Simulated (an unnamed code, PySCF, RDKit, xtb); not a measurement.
# Solving C2H5BF+, step by step

Task: start from the formula C2H5BF+ (charge +1), draw up candidate structures, narrow them down in stages, and characterise the one that lies lowest at 298.15 K.

The funnel: GFN2-xTB relaxations, single points with a density functional, relaxations at PBE0-D3(BJ)/pcseg-1, harmonic vibrations, and a last energy at a higher level. All values are calculated.

## 1. Candidates

A program enumerates the bonding patterns with one Lewis structure each (two rings at most, one unusual centre or charged pair), with their diastereomers. O–O, O–halogen and N–halogen bonds and N–N–N chains are not drawn. That gives 18 candidates.

c080 C[B+]CF; c097 B[C@H]([CH2+])F; c201 [BH+][C@H](C)F; c216 C[CH+]BF; c350 [CH2+][BH2-][CH+]F; c450 [BH3-][CH+][CH+]F; c529 CB[CH+]F; c665 [CH2+]B(C)F; c675 [CH2+][BH-]([CH2+])F; c756 B[CH+]CF; c777 [BH+]CCF; c779 [CH2+][CH+][BH2-]F; c800 BC[CH+]F; c802 [CH2+]BCF; c854 CC[B+]F; c879 B[C+](C)F; c933 [CH2+]CBF; c999 [BH3-][C+]([CH2+])F.

Candidates are built by distance geometry, with a force field where one applies, in up to four conformers (letters a to d). 1 start with atoms placed at random is added, to find patterns that the rules miss.

Q: Predict the outcome of this search (final energies at CCSD(T)/def2-TZVP).

| quantity | value |
| --- | --- |
| lowest structure found | CC[B+]F, singlet, Cs |
| next finalist | [CH2+]CBF, singlet, 17.0 kcal/mol higher in G |
| share at equilibrium, among the finalists | 100.0 % |
| harmonic wavenumbers, lowest and highest (PBE0-D3(BJ)/pcseg-1) | 138 and 3215 cm⁻¹ |
| rotational constants, same geometry | 0.9508, 0.1261, 0.1162 cm⁻¹ |
| HOMO energy (PBE0/def2-TZVPD) | -15.85 eV |
| LUMO energy (PBE0/def2-TZVPD) | -7.42 eV |
| HOMO–LUMO gap (PBE0/def2-TZVPD) | 8.43 eV |
| lowest excitation (TD-PBE0/def2-SVPD) | 6.87 eV (f = 0.000) |
| strongest of the states computed, same level | 8.45 eV (f = 0.167) |
| lowest triplet excitation, same level, Tamm-Dancoff | 6.37 eV |
| vertical ionisation energy | 18.50 eV |
| vertical recombination energy (electron added) | 5.20 eV |
| vertical triplet less singlet | +6.92 eV |

`CC[B+]F` comes out lowest. The margin of 17.0 kcal/mol over the next finalist is beyond the usual error of the last level; it says nothing of structures that weren't ranked. GFN2-xTB, HF/STO-3G, r2SCAN-D4/def2-SVP, PBE0-D3(BJ)/pcseg-1, HF/def2-TZVP and MP2/def2-TZVP already put its bonding pattern lowest among the structures in one piece. Lowest found is not proven lowest: the search is finite, and each finalist counts with one conformer. Patterns outside the rules of the enumeration were met only by chance.

One program was a development build of the unnamed code.
